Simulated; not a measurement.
**H4MgOSSi: rigid scan of one bond length**

How does the energy of H4MgOSSi change as one bond is stretched? Wanted for H4MgOSSi: a rigid scan of one bond length.

Program: an electronic-structure code, driven from Python. Level of theory: Hartree-Fock/def2-SVP. These are calculated values, not measurements.

## Step 1: The structure

Angles (14 of 15 angles, heavy atoms first): Si1–O2–Mg3 103.4°, O2–Si1–Mg3 42.7°, Si1–Mg3–O2 33.9°, Si1–Mg3–S4 149.0°, O2–Mg3–S4 177.1°, O2–Si1–H5 112.4°, O2–Si1–H6 111.3°, O2–Si1–H7 110.9°, Mg3–Si1–H5 87.8°, Mg3–Si1–H6 87.8°, Mg3–Si1–H7 153.6°, Mg3–S4–H8 90.2°, H5–Si1–H6 107.6°, H5–Si1–H7 108.1°.

No structure file is read: the coordinates are typed or built in the script.

## Step 2: Script

h4mgossi_scan.py reads:

```python
# -*- coding: utf-8 -*-
import dft
import matplotlib.pyplot as plt
import numpy as np

BASIS = 'def2-SVP'
FUNCTIONAL = 'hf'


def main():
    system = (
        dft.Crystal.molecule()
        .atom('Si', (0.3557, 1.4675, -0.4003))
        .atom('O', (1.4709, 0.5328, 0.3782))
        .atom('Mg', (0.5211, -1.2202, 0.6235))
        .atom('S', (-0.4976, -3.3483, 0.9456))
        .atom('H', (-0.0631, 0.8824, -1.7087))
        .atom('H', (-0.8865, 1.6486, 0.4369))
        .atom('H', (0.8982, 2.8497, -0.6566))
        .atom('H', (-1.7065, -2.8697, 0.3255))
    )

    symbols = [site.symbol for site in system.cartesian_sites]
    start = np.array([site.position_ang for site in system.cartesian_sites])
    axis = (start[4] - start[0]) / np.linalg.norm(start[4] - start[0])
    moving = [4]
    lengths, energies = [1.314, 1.374, 1.433, 1.493, 1.553, 1.613, 1.672, 1.762], []
    for length in lengths:
        xyz = start.copy()
        xyz[moving] += (length - np.linalg.norm(start[4] - start[0])) * axis
        point = dft.Crystal.molecule()
        for symbol, place in zip(symbols, xyz):
            point = point.atom(symbol, place.tolist())
        setup = (
            point.calculation()
            .basis(gaussian=BASIS)
            .functional(FUNCTIONAL)
        )
        rep = setup.run(threads=1, pin='off').report
        energies.append(rep['free_energy_ev'])
        print(f'r = {length:6.3f} A  E = {energies[-1]:.5f} eV  <S^2> = {abs(rep["mean_field"]["state"]["spin_squared"]):.3f}')

    fit = np.polynomial.Polynomial.fit(lengths, np.array(energies) - min(energies), 4).convert()
    roots = [r.real for r in fit.deriv().roots() if abs(r.imag) < 1e-9 and fit.deriv(2)(r.real) > 0]
    r_e = min(roots, key=lambda r: abs(r - lengths[int(np.argmin(energies))]))
    print(f'minimum of the fit at {r_e:.4f} A, force constant {fit.deriv(2)(r_e):.2f} eV/A^2')
    plt.figure(figsize=(4.5, 3))
    plt.plot(lengths, np.array(energies) - min(energies), 'o-')
    plt.xlabel('bond length (A)')
    plt.ylabel('E - E(min) (eV)')
    plt.tight_layout()
    plt.savefig('scan.png', dpi=100)


if __name__ == '__main__':
    main()
```

## Step 3: What the engine is handed

The package turns the script's settings into the engine's input (first run):

```yaml
crystal:
  periodic: [false, false, false]
  atoms:
    - { symbol: Si, position_ang: [0.3557, 1.4675, -0.4003] }
    - { symbol: O, position_ang: [1.4709, 0.5328, 0.3782] }
    - { symbol: Mg, position_ang: [0.5211, -1.2202, 0.6235] }
    - { symbol: S, position_ang: [-0.4976, -3.3483, 0.9456] }
    - { symbol: H, position_ang: [-0.012839531464887068, 0.9526182429319354, -1.5516780395622214] }
    - { symbol: H, position_ang: [-0.8865, 1.6486, 0.4369] }
    - { symbol: H, position_ang: [0.8982, 2.8497, -0.6566] }
    - { symbol: H, position_ang: [-1.7065, -2.8697, 0.3255] }
basis:
  gaussian:
    orbitals: def2-SVP
hamiltonian:
  xc: hf
```

## Step 4: Running it

Launch:

```bash
$ python h4mgossi_scan.py
```

**Question.** What results will this script give? Wanted: range of energy; lowest point, distance.

As calculated:

| quantity | value |
| --- | --- |
| bond length at the fit's minimum | 1.4935 Å |
| runs compared | 8 |
| range of energy | 0.458 eV |
| lowest point, distance (Å) | 1.49 |

In words: The curve has its lowest point inside the range, at 1.49. The ends stand 0.388 and 0.458 eV above it. The distance scanned is the script's pair 0, 4. What to keep in mind:
- Total energies depend on the basis set; only differences at equal settings carry meaning.
- The rest of the molecule is held rigid at a force-field or estimated start geometry, and the basis set is modest; single-reference methods fail as a bond breaks.
- Hartree-Fock leaves correlation out, so bond, atomisation and ionisation energies come out well too low.

Cost: 9 timed runs behind this (inputs of 8 atoms) took 0.81 to 8 s of wall time each (median 0.81 s), on one thread of Arm Neoverse V1. The hosts were shared, and the program was a development build.
